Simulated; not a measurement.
# CeO2 (cotunnite type): the structure under pressure, part 2 of 4

Aim: for CeO2 (cotunnite type), follow the structure under pressure.

DFT PBE, scalar-relativistic, plane waves, PAW. The steps go on from the part before.

### Step 3. Cell and atoms relaxed at 30 GPa

It takes the final geometry of step 2.

The input, input.yaml:

```yaml
crystal:
  lattice:
    - [5.8217096523, 0.0, 0.0]
    - [0.0, 3.5508740881, 0.0]
    - [0.0, 0.0, 6.7252856831]
  atoms:
    - { symbol: Ce, position: [0.2517105989, 0.25, 0.1048215266] }
    - { symbol: Ce, position: [0.7517105989, 0.25, 0.3951784734] }
    - { symbol: Ce, position: [0.7482894011, 0.75, 0.8951784734] }
    - { symbol: Ce, position: [0.2482894011, 0.75, 0.6048215266] }
    - { symbol: O, position: [0.3599870993, 0.25, 0.4273715682] }
    - { symbol: O, position: [0.8599870993, 0.25, 0.0726284318] }
    - { symbol: O, position: [0.6400129007, 0.75, 0.5726284318] }
    - { symbol: O, position: [0.1400129007, 0.75, 0.9273715682] }
    - { symbol: O, position: [0.0232735761, 0.75, 0.3351566971] }
    - { symbol: O, position: [0.5232735761, 0.75, 0.1648433029] }
    - { symbol: O, position: [0.9767264239, 0.25, 0.6648433029] }
    - { symbol: O, position: [0.4767264239, 0.25, 0.8351566971] }
scf:
  occupations: { method: fixed }
output:
  forces: true
  stress: true
  eigenvalues: true
hamiltonian:
  xc: pbe
basis:
  ecutwfc: 560
kpoints:
  mp_grid: { grid: [5, 8, 4] }
relax:
  f_tol: 0.005
  max_steps: 60
  cell: { stress_tol: 0.03, p_target: 30 }
```

Launch:

```bash
$ dft run input.yaml --threads 8 --pin off --max-ram 24576MiB --backend cpu --events-out ev --progress --plain --runs-dir out
```

Log:

```text
Warning: RAYON_NUM_THREADS=8 ignored (pool sized by the plan → 8); use --threads N
Engine: dft, x86_64-unknown-linux-gnu
Pseudopotentials: kind: paw
Pseudopotential: Ce, paw, valence charge 12, recommended cutoff 420 eV (normal), Ce.paw
Pseudopotential: O, paw, valence charge 6, recommended cutoff 420 eV (normal), O.paw
Functional definition: PBE
  parameter kappa = 0.804
  parameter beta = 0.06672455060314922
  exchange = pbe_x(kappa = kappa, mu = beta*pi^2/3)
  correlation = pbe_c(beta = beta)
Crystal: 12 atoms, lattice volume = 139.026 Å³
Basis set: ecut = 560 eV, 4159 PW (Γ), exchange–correlation on 90×60×108 points (8 copies of the dense FFT grid, shifted against one another)
Bands: 60, of which v1, the nominal top of the filled ones, is band 48 counted from 1 (47 counted from 0)
Symmetry: 8 space group operations
Space group: Pnma (ITA 62), of the structure as read, at distance tolerance 5.2e-5 Å
k-points: 45 of 160
Non-local potential: Ce, projectors of the file, l = 0: 3, l = 1: 2, l = 2: 2, l = 3: 3
Non-local potential: O, projectors of the file, l = 0: 2, l = 1: 2, l = 2: 1
PAW form: soft (Blöchl's): semilocal exchange-correlation on the pseudo side does not see the compensation charge
PAW one-centre angular grid: Ce, 590 points (default); XC on 64 Gauss nodes
PAW one-centre angular grid: O, 110 points (default); XC on 64 Gauss nodes
Initial density: superposition of atomic densities (neutral atoms: chi_scale 0, normalization atom), corrected by the library's trained network
Initial wavefunctions: pseudopotential atomic-orbital guess
Functional: x = pbe(κ = 0.804, μ = 0.2195149727645171), c = pbe(β = 0.06672455060314922)
SCF iter   1: F=—  HF=-30860.852059 eV  |F-HF|=—  |Δ(HF+E_count)|=         —  Δρ=7.30e-3  dr2=3.99e-2  ethr=1.77e-3  ⟨swp⟩=3.0  Hψ=9979  notcnv=0  defer=147
preconditioner: auto → Resta (q_TF=auto, 2.565 Å⁻¹)  ε∞=9.4  [insulator: Δε(μ)=1.476 eV  Ē_g=10.205 eV  n_scr=38 (ndim 8)  ℏωp=29.5 eV  f_vac=0.004  ε∞_Penn≈9.4]
SCF iter   2: F=—  HF=-30860.857279 eV  |F-HF|=—  |Δ(HF+E_count)|=   5.22e-3  Δρ=4.00e-3  dr2=7.69e-3  ethr=4.15e-5  ⟨swp⟩=2.8  Hψ=4797  notcnv=0  defer=443
SCF iter   3: F=—  HF=-30860.861611 eV  |F-HF|=—  |Δ(HF+E_count)|=   4.33e-3  Δρ=1.85e-3  dr2=2.66e-3  ethr=8.01e-6  ⟨swp⟩=2.1  Hψ=4290  notcnv=0  defer=450
SCF iter   4: F=—  HF=-30860.863137 eV  |F-HF|=—  |Δ(HF+E_count)|=   1.53e-3  Δρ=5.65e-4  dr2=4.42e-4  ethr=2.77e-6  ⟨swp⟩=2.8  Hψ=4125  notcnv=0  defer=450
SCF iter   5: F=—  HF=-30860.863190 eV  |F-HF|=—  |Δ(HF+E_count)|=   5.23e-5  Δρ=6.02e-4  dr2=5.57e-4  ethr=4.60e-7  ⟨swp⟩=2.6  Hψ=4473  notcnv=0  defer=450
SCF iter   6: F=—  HF=-30860.863145 eV  |F-HF|=—  |Δ(HF+E_count)|=   4.47e-5  Δρ=9.01e-5  dr2=1.29e-5  ethr=4.60e-7  ⟨swp⟩=2.0  Hψ=3478  notcnv=0  defer=450
SCF iter   7: F=—  HF=-30860.863394 eV  |F-HF|=—  |Δ(HF+E_count)|=   2.49e-4  Δρ=2.02e-5  dr2=4.13e-7  ethr=1.35e-8  ⟨swp⟩=2.4  Hψ=4691  notcnv=0  defer=143
SCF iter   8: F=-30860.863394 eV  HF=-30860.863394 eV  |F-HF|=4.13e-8  |Δ(HF+E_count)|=   2.55e-7  Δρ=7.82e-6  dr2=7.07e-8  ethr=1.04e-10  ⟨swp⟩=14.2  Hψ=14407  notcnv=0
SCF 1 converged in 8 iterations: F = -30860.863394 eV  dr2 = 7.07e-8
relax step   1: F+E_penalty+E_count = -30860.86339414 eV  Δ(F+E_penalty+E_count) = +0.000e0 eV  max|allowed force component| = 1.467e-4 eV/Å  Δτ_max = 0.0000 Å  P = +20.001 GPa  Ω = 139.026 Å³  (8 SCF iters, dr2 threshold 1.00e-7 eV, accepted)
Crystal: 12 atoms, lattice volume = 127.379 Å³
Basis set: ecut = 560 eV, 3857 PW (Γ), exchange–correlation on 90×60×108 points (8 copies of the dense FFT grid, shifted against one another)
Initial density: handed on by an earlier stage of this run
Initial wavefunctions: those handed on with the density
iter 1 solved again at ethr=6.73e-4 eV; its pass at ethr=3.10e-3 eV (dr2=6.46e-1 eV) is discarded
SCF iter   1: F=—  HF=-30858.606186 eV  |F-HF|=—  |Δ(HF+E_count)|=         —  Δρ=2.53e-2  dr2=6.60e-1  ethr=6.73e-4  ⟨swp⟩=2.1  Hψ=12577  notcnv=0  defer=361
preconditioner: auto → Resta (q_TF=auto, 2.603 Å⁻¹)  ε∞=9.1  [insulator: Δε(μ)=1.863 eV  Ē_g=10.844 eV  n_scr=38 (ndim 8)  ℏωp=30.9 eV  f_vac=0.005  ε∞_Penn≈9.1]
SCF iter   2: F=—  HF=-30858.578438 eV  |F-HF|=—  |Δ(HF+E_count)|=   2.77e-2  Δρ=2.12e-2  dr2=6.39e-1  ethr=6.73e-4  ⟨swp⟩=4.8  Hψ=6109  notcnv=0  defer=397
SCF iter   3: F=—  HF=-30858.504038 eV  |F-HF|=—  |Δ(HF+E_count)|=   7.44e-2  Δρ=5.34e-3  dr2=2.04e-2  ethr=6.66e-4  ⟨swp⟩=3.2  Hψ=3933  notcnv=0  defer=256
SCF iter   4: F=—  HF=-30858.501251 eV  |F-HF|=—  |Δ(HF+E_count)|=   2.79e-3  Δρ=2.75e-3  dr2=1.13e-2  ethr=2.12e-5  ⟨swp⟩=4.6  Hψ=4991  notcnv=0  defer=450
SCF iter   5: F=—  HF=-30858.499927 eV  |F-HF|=—  |Δ(HF+E_count)|=   1.32e-3  Δρ=2.99e-4  dr2=9.45e-5  ethr=1.18e-5  ⟨swp⟩=3.8  Hψ=4166  notcnv=0  defer=449
SCF iter   6: F=—  HF=-30858.500170 eV  |F-HF|=—  |Δ(HF+E_count)|=   2.43e-4  Δρ=5.11e-4  dr2=3.40e-4  ethr=9.84e-8  ⟨swp⟩=3.3  Hψ=5425  notcnv=0  defer=450
SCF iter   7: F=—  HF=-30858.500132 eV  |F-HF|=—  |Δ(HF+E_count)|=   3.82e-5  Δρ=7.07e-5  dr2=6.63e-6  ethr=9.84e-8  ⟨swp⟩=3.5  Hψ=5372  notcnv=0  defer=450
SCF iter   8: F=-30858.500131 eV  HF=-30858.500131 eV  |F-HF|=7.28e-7  |Δ(HF+E_count)|=   3.37e-7  Δρ=2.72e-5  dr2=9.16e-7  ethr=1.25e-9  ⟨swp⟩=24.8  Hψ=23431  notcnv=0
SCF 2 converged in 8 iterations: F = -30858.500131 eV  dr2 = 9.16e-7
relax step   2: F+E_penalty+E_count = -30858.50013065 eV  Δ(F+E_penalty+E_count) = +2.363e0 eV  max|allowed force component| = 4.003e-1 eV/Å  Δτ_max = 0.0668 Å  P = +46.068 GPa  Ω = 127.379 Å³  energy of the carried Pulay correction = +2.400e-3 eV  (8 SCF iters, dr2 threshold 1.20e-6 eV, rejected (line search))
Crystal: 12 atoms, lattice volume = 134.318 Å³
Basis set: ecut = 560 eV, 4023 PW (Γ), exchange–correlation on 90×60×108 points (8 copies of the dense FFT grid, shifted against one another)
iter 1 solved again at ethr=4.38e-4 eV; its pass at ethr=3.10e-3 eV (dr2=4.21e-1 eV) is discarded
SCF iter   1: F=—  HF=-30860.200805 eV  |F-HF|=—  |Δ(HF+E_count)|=         —  Δρ=1.89e-2  dr2=4.18e-1  ethr=4.38e-4  ⟨swp⟩=1.5  Hψ=12174  notcnv=0  defer=285
preconditioner: auto → Resta (q_TF=auto, 2.580 Å⁻¹)  ε∞=9.7  [insulator: Δε(μ)=1.347 eV  Ē_g=10.189 eV  n_scr=38 (ndim 8)  ℏωp=30.1 eV  f_vac=0.005  ε∞_Penn≈9.7]
SCF iter   2: F=—  HF=-30860.208905 eV  |F-HF|=—  |Δ(HF+E_count)|=   8.10e-3  Δρ=1.76e-2  dr2=4.59e-1  ethr=4.35e-4  ⟨swp⟩=4.8  Hψ=6249  notcnv=0  defer=410
SCF iter   3: F=—  HF=-30860.147496 eV  |F-HF|=—  |Δ(HF+E_count)|=   6.14e-2  Δρ=3.57e-3  dr2=1.30e-2  ethr=4.35e-4  ⟨swp⟩=2.5  Hψ=3763  notcnv=0  defer=225
SCF iter   4: F=—  HF=-30860.145082 eV  |F-HF|=—  |Δ(HF+E_count)|=   2.41e-3  Δρ=1.62e-3  dr2=3.18e-3  ethr=1.36e-5  ⟨swp⟩=4.8  Hψ=5320  notcnv=0  defer=446
SCF iter   5: F=—  HF=-30860.144614 eV  |F-HF|=—  |Δ(HF+E_count)|=   4.68e-4  Δρ=7.27e-4  dr2=5.92e-4  ethr=3.31e-6  ⟨swp⟩=2.2  Hψ=3842  notcnv=0  defer=447
SCF iter   6: F=—  HF=-30860.144604 eV  |F-HF|=—  |Δ(HF+E_count)|=   9.55e-6  Δρ=4.09e-4  dr2=2.09e-4  ethr=6.17e-7  ⟨swp⟩=2.8  Hψ=4858  notcnv=0  defer=449
SCF iter   7: F=—  HF=-30860.144577 eV  |F-HF|=—  |Δ(HF+E_count)|=   2.74e-5  Δρ=2.39e-4  dr2=6.97e-5  ethr=2.18e-7  ⟨swp⟩=2.0  Hψ=3735  notcnv=0  defer=423
SCF iter   8: F=—  HF=-30860.144621 eV  |F-HF|=—  |Δ(HF+E_count)|=   4.39e-5  Δρ=1.59e-5  dr2=2.70e-7  ethr=7.26e-8  ⟨swp⟩=2.8  Hψ=4905  notcnv=0  defer=450
SCF iter   9: F=—  HF=-30860.144829 eV  |F-HF|=—  |Δ(HF+E_count)|=   2.08e-4  Δρ=1.47e-5  dr2=2.88e-7  ethr=2.82e-10  ⟨swp⟩=3.2  Hψ=5128  notcnv=0  defer=294
SCF iter  10: F=—  HF=-30860.144829 eV  |F-HF|=—  |Δ(HF+E_count)|=   3.17e-8  Δρ=3.51e-6  dr2=1.69e-8  ethr=2.82e-10  ⟨swp⟩=3.2  Hψ=5507  notcnv=0  defer=293
SCF iter  11: F=—  HF=-30860.144829 eV  |F-HF|=—  |Δ(HF+E_count)|=   1.21e-9  Δρ=5.70e-7  dr2=3.66e-10  ethr=1.76e-11  ⟨swp⟩=2.5  Hψ=3693  notcnv=0  defer=293
SCF iter  12: F=-30860.144829 eV  HF=-30860.144829 eV  |F-HF|=7.28e-12  |Δ(HF+E_count)|=  1.09e-11  Δρ=9.55e-8  dr2=8.20e-12  ethr=1.00e-12  ⟨swp⟩=21.1  Hψ=23619  notcnv=0
the search or the solves at the SCF's close seem to have found levels that the self-consistency loop had missed (the run counts 4). By its estimate they hold under 1e-12 electrons; where the run keeps them, the occupations were computed again with them
SCF 3 converged in 12 iterations: F = -30860.144829 eV  dr2 = 8.20e-12
relax step   3: F+E_penalty+E_count = -30860.14482926 eV  Δ(F+E_penalty+E_count) = +7.186e-1 eV  max|allowed force component| = 6.543e-2 eV/Å  Δτ_max = 0.0158 Å  P = +29.368 GPa  Ω = 134.318 Å³  energy of the carried Pulay correction = +9.277e-4 eV  (12 SCF iters, accepted)
[... 11 lines left out ...]
relax step   4: F+E_penalty+E_count = -30860.06515429 eV  Δ(F+E_penalty+E_count) = +7.967e-2 eV  max|allowed force component| = 5.578e-2 eV/Å  Δτ_max = 0.0143 Å  P = +29.856 GPa  Ω = 133.882 Å³  energy of the carried Pulay correction = +1.015e-3 eV  (6 SCF iters, dr2 threshold 1.20e-6 eV, accepted)
[... 10 lines left out ...]
relax step   5: F+E_penalty+E_count = -30860.07129357 eV  Δ(F+E_penalty+E_count) = -6.139e-3 eV  max|allowed force component| = 1.898e-3 eV/Å  Δτ_max = 0.0066 Å  P = +30.011 GPa  Ω = 133.908 Å³  energy of the carried Pulay correction = +1.008e-3 eV  (6 SCF iters, dr2 threshold 4.79e-7 eV, accepted)
[... 10 lines left out ...]
relax step   6: F+E_penalty+E_count = -30860.07213948 eV  Δ(F+E_penalty+E_count) = -8.459e-4 eV  max|allowed force component| = 2.646e-4 eV/Å  Δτ_max = 0.0002 Å  P = +30.000 GPa  Ω = 133.912 Å³  energy of the carried Pulay correction = +1.008e-3 eV  (6 SCF iters, dr2 threshold 3.47e-9 eV, accepted)
Initial wavefunctions: pseudopotential atomic-orbital guess (no wavefunctions were taken with the density)
iter 1 solved again at ethr=1.29e-7 eV; its pass at ethr=3.10e-3 eV (dr2=1.24e-4 eV) is discarded
SCF iter   1: F=—  HF=-30860.070818 eV  |F-HF|=—  |Δ(HF+E_count)|=         —  Δρ=6.14e-5  dr2=4.51e-7  ethr=1.29e-7  ⟨swp⟩=3.9  Hψ=17648  notcnv=0  defer=450
SCF iter   2: F=—  HF=-30860.071070 eV  |F-HF|=—  |Δ(HF+E_count)|=   2.52e-4  Δρ=3.25e-5  dr2=1.49e-7  ethr=4.70e-10  ⟨swp⟩=2.6  Hψ=4551  notcnv=0  defer=261
SCF iter   3: F=—  HF=-30860.071071 eV  |F-HF|=—  |Δ(HF+E_count)|=   4.78e-7  Δρ=1.33e-5  dr2=2.27e-7  ethr=1.55e-10  ⟨swp⟩=2.6  Hψ=4544  notcnv=0  defer=263
SCF iter   4: F=—  HF=-30860.071071 eV  |F-HF|=—  |Δ(HF+E_count)|=   2.55e-8  Δρ=2.26e-6  dr2=3.25e-9  ethr=1.55e-10  ⟨swp⟩=2.0  Hψ=3608  notcnv=0  defer=261
SCF iter   5: F=—  HF=-30860.071071 eV  |F-HF|=—  |Δ(HF+E_count)|=  9.31e-10  Δρ=3.79e-7  dr2=4.58e-11  ethr=3.38e-12  ⟨swp⟩=2.0  Hψ=4529  notcnv=0  defer=261
SCF iter   6: F=-30860.071071 eV  HF=-30860.071071 eV  |F-HF|=1.46e-11  |Δ(HF+E_count)|=  8.00e-11  Δρ=1.72e-7  dr2=2.82e-11  ethr=1.00e-12  ⟨swp⟩=14.1  Hψ=13771  notcnv=0
SCF 7 converged in 6 iterations: F = -30860.071071 eV  dr2 = 2.82e-11
relax step   7: F+E_penalty+E_count = -30860.07107078 eV  Δ(F+E_penalty+E_count) = +1.069e-3 eV  max|allowed force component| = 2.640e-4 eV/Å  Δτ_max = 0.0000 Å  P = +30.003 GPa  Ω = 133.912 Å³  stress off target by 7.57e-3 GPa  SCF on the basis re-selected at this cell (its energy is not comparable with the rows above)  (6 SCF iters)
basis re-selected at this cell: Δ(F+E_penalty+E_count) = +1.069e-3 eV, ΔP = +0.003 GPa vs the last step (what re-selecting the basis moved, of the pressure what is left beyond the Pulay correction that the steps carried, after the strain that the cell walked since its last selection, with what the two solves' SCF thresholds leave and, on support functions, any second-order correction that the steps lacked; it is no measure of the basis error at this ecutwfc). This SCF's stress stands 7.57e-3 GPa from its target on what of the cell is left free (relax.cell.stress_tol is 3.00e-2 GPa) and its largest allowed force component is 2.64e-4 eV/Å (relax.f_tol is 5.00e-3 eV/Å): within both
SCF converged after 6 iterations
Free energy (F): -30860.071071 eV
Harris-Foulkes:  -30860.071071 eV  (|F-HF|=1.46e-11)
Internal energy: -30860.071071 eV  (E = F + TS)
E sigma→0 (E₀):  -30860.071071 eV
Fermi energy:    14.711441 eV
--- Per-component energies (eV) ---
  E_band       = 400.229283
  E_kinetic    = 2997.613382
  E_local      = -2813.226631  (includes V_loc(G=0)·N_el)
  E_nonlocal   = 120.010928
  E_hartree    = 1008.095691
  E_xc         = -1532.826639
  E_vxc        = -1808.461564  (∫ρ·V_xc dr)
  E_paw        = -23142.207766  (= ΣΔE_a)
  E_vpaw       = -111.903215  (= ΣTr[D̂ρ^β])
  E_aug_tail   = 0.004945  (compensation charges beyond the density's cutoff)
  E_ewald      = -7497.534981
  E_smearing   = -0.000000  (= −TS)
  E_closure    = 0.000000  (closes the sum)
  Σ components = -30860.071071   (vs F -30860.071071, Δ=0.00e0)
--- Forces (eV/Å), atoms counted from 1 ---
  atom   1  Ce     0.00022676     0.00000000    -0.00019603
  atom   2  Ce     0.00022676     0.00000000     0.00019603
  atom   3  Ce    -0.00022676     0.00000000     0.00019603
  atom   4  Ce    -0.00022676    -0.00000000    -0.00019603
  atom   5  O     -0.00022740     0.00000000     0.00012937
  atom   6  O     -0.00022740     0.00000000    -0.00012937
  atom   7  O      0.00022740    -0.00000000    -0.00012937
  atom   8  O      0.00022740    -0.00000000     0.00012937
  atom   9  O      0.00014576     0.00000000    -0.00026404
  atom  10  O      0.00014576     0.00000000     0.00026404
  atom  11  O     -0.00014576     0.00000000     0.00026404
  atom  12  O     -0.00014576    -0.00000000    -0.00026404
  max |Σ_I F_I| component: 1.47e-17 eV/Å
--- Stress (GPa, compression-positive) ---
       30.007570       0.000000      -0.000000
        0.000000      30.002262       0.000000
       -0.000000       0.000000      29.999208
  P = ⅓ Tr σ = 30.0030 GPa (300.030 kbar)
--- Band table (eV; the first three rows and the last of 45) ---
  k-point 0: bands = ["-18.3348", "-17.9625", "-17.9033", "-17.9026", "-5.5122", "-4.9488", "-4.1933", "-3.6748", "-2.9877", "-2.4943", "-2.2032", "-1.8445", "-0.9226", "-0.8070", "-0.3923", "-0.3293", "-0.2905", "-0.2093", "-0.1491", "0.2787", "1.2863", "1.6561", "2.3552", "2.7432", "10.4281", "10.5263", "10.6513", "10.6754", "10.8425", "11.1328", "11.1674", "11.1820", "11.6612", "11.7836", "11.8454", "11.8554", "12.2211", "12.2319", "12.8170", "12.8594", "12.9209", "12.9606", "13.4354", "13.5060", "13.7912", "14.4361", "14.5605", "14.7114", "16.2625", "16.3318", "16.4157", "16.4222", "16.4275", "16.5707", "16.6064", "16.6261", "16.6556", "16.6785", "16.6857", "16.7009"]
  k-point 1: bands = ["-18.2937", "-18.0514", "-17.8910", "-17.8706", "-5.3396", "-4.7044", "-4.1985", "-4.0277", "-3.0405", "-2.9176", "-2.3971", "-1.8384", "-0.8610", "-0.5022", "-0.2666", "-0.2176", "-0.1933", "-0.1743", "-0.0263", "0.3634", "1.4552", "1.5987", "2.0341", "2.5788", "10.4096", "10.6434", "10.6693", "10.7401", "10.8071", "10.8873", "10.8990", "11.4719", "11.6720", "11.7237", "11.9592", "12.0925", "12.1287", "12.4697", "12.5234", "12.8667", "13.0068", "13.3107", "13.3593", "13.4021", "13.9109", "14.3760", "14.3804", "14.4252", "16.2247", "16.3008", "16.4369", "16.4897", "16.5370", "16.5802", "16.5983", "16.6104", "16.6652", "16.6767", "16.6809", "16.7128"]
  k-point 2: bands = ["-18.1853", "-18.1853", "-17.8696", "-17.8696", "-4.8649", "-4.8649", "-4.0148", "-4.0148", "-3.5572", "-3.5572", "-1.9617", "-1.9617", "-0.6987", "-0.6987", "-0.2797", "-0.2797", "-0.2170", "-0.2170", "0.8876", "0.8876", "1.2099", "1.2099", "2.1415", "2.1415", "10.4207", "10.4207", "10.6608", "10.6608", "10.9970", "10.9970", "11.3400", "11.3400", "11.4589", "11.4589", "12.1060", "12.1060", "12.2254", "12.2254", "12.9488", "12.9488", "13.1304", "13.1304", "13.5849", "13.5849", "13.9328", "13.9328", "14.2284", "14.2284", "16.2408", "16.2408", "16.4907", "16.4907", "16.5957", "16.5957", "16.6425", "16.6425", "16.6745", "16.6745", "16.6869", "16.6869"]
  k-point 44: bands = ["-17.8856", "-17.8856", "-17.8320", "-17.8320", "-5.1851", "-5.1851", "-4.9652", "-4.9652", "-2.6880", "-2.6880", "-2.5411", "-2.5411", "-1.0877", "-1.0877", "-0.9243", "-0.9243", "-0.3219", "-0.3219", "-0.0684", "-0.0684", "1.9705", "1.9705", "2.2435", "2.2435", "10.3644", "10.3644", "10.3843", "10.3843", "11.3493", "11.3493", "11.5812", "11.5812", "12.3412", "12.3412", "12.4367", "12.4367", "12.9994", "12.9994", "13.0663", "13.0663", "13.6185", "13.6185", "13.6944", "13.6944", "13.9399", "13.9399", "14.1375", "14.1375", "16.3745", "16.3745", "16.4245", "16.4245", "16.4987", "16.4987", "16.5098", "16.5098", "16.6735", "16.6735", "16.7167", "16.7167"]
--- Relaxed structure (6 steps of the walk, 5 accepted, 1 SCFs on fresh bases) ---
  F+E_penalty+E_count = -30860.07107078 eV   max|allowed force component| = 2.640e-4 eV/Å   (the final SCF, on the basis selected at the relaxed cell)
  cell:  # Å, volume = 133.9124 Å³
    - [5.7416793738562655, 4.328680242462846e-34, -4.328661291536129e-33]
    - [2.640220730101034e-34, 3.5021775696268023, 2.1121765840808272e-33]
    - [-5.0005159991391106e-33, 4.000420907264175e-33, 6.6595313067130055]
  atoms:
    - { symbol: Ce, position: [0.2515135773657796, 0.25, 0.10771640558338186] }
    - { symbol: Ce, position: [0.7515135773657797, 0.25, 0.3922835944166182] }
    - { symbol: Ce, position: [0.7484864226342205, 0.75, 0.8922835944166182] }
    - { symbol: Ce, position: [0.24848642263422047, 0.75, 0.6077164055833821] }
    - { symbol: O, position: [0.35890971217028095, 0.25, 0.4289888659102329] }
    - { symbol: O, position: [0.858909712170281, 0.25, 0.07101113408976721] }
    - { symbol: O, position: [0.6410902878297191, 0.75, 0.5710111340897672] }
    - { symbol: O, position: [0.14109028782971914, 0.75, 0.9289888659102329] }
    - { symbol: O, position: [0.025245825948838084, 0.75, 0.33210361536735034] }
    - { symbol: O, position: [0.5252458259488382, 0.75, 0.16789638463264972] }
    - { symbol: O, position: [0.974754174051162, 0.25, 0.6678963846326499] }
    - { symbol: O, position: [0.4747541740511619, 0.25, 0.8321036153673503] }
```

Run time: 27 s. Hardware: 8 threads of Intel Xeon 6975P-C (Granite Rapids), shared host; peak memory 1.3 GiB.

Step by step:

| step | E - E(step 1) (eV/cell) | largest force component (eV/Å) | pressure (GPa) | volume (Å³) |
| --- | --- | --- | --- | --- |
| 1 | 0.0000 | 0.0001 | 20.00 | 139.03 |
| 2 | 2.3633 | 0.4003 | 46.07 | 127.38 |
| 3 | 0.7186 | 0.0654 | 29.37 | 134.32 |
| 4 | 0.7982 | 0.0558 | 29.86 | 133.88 |
| 5 | 0.7921 | 0.0019 | 30.01 | 133.91 |
| 6 | 0.7913 | 0.0003 | 30.00 | 133.91 |
| 7 | 0.7923 | 0.0003 | 30.00 | 133.91 |

Step 1 is the start. Step 7 repeats the geometry before it on a plane-wave basis chosen anew for that cell, so its energy need not be comparable with the rows above. Step 2 was tried and not accepted.

«Before» is this run's own start.

|  | before | after | change |
| --- | --- | --- | --- |
| a (Å) | 5.822 | 5.742 | -1.4 % |
| b (Å) | 3.551 | 3.502 | -1.4 % |
| c (Å) | 6.725 | 6.660 | -1.0 % |
| volume (Å³/atom) | 11.59 | 11.16 | -3.7 % |
| shortest distance (Å) | 2.236 | 2.210 | -1.1 % |
| space group (0.01 Å) | Pnma | Pnma | same |

Forces and stress were held to the start's 8 operations: a distortion of lower symmetry was not tested.

(Part 2 of 4 ends here.)
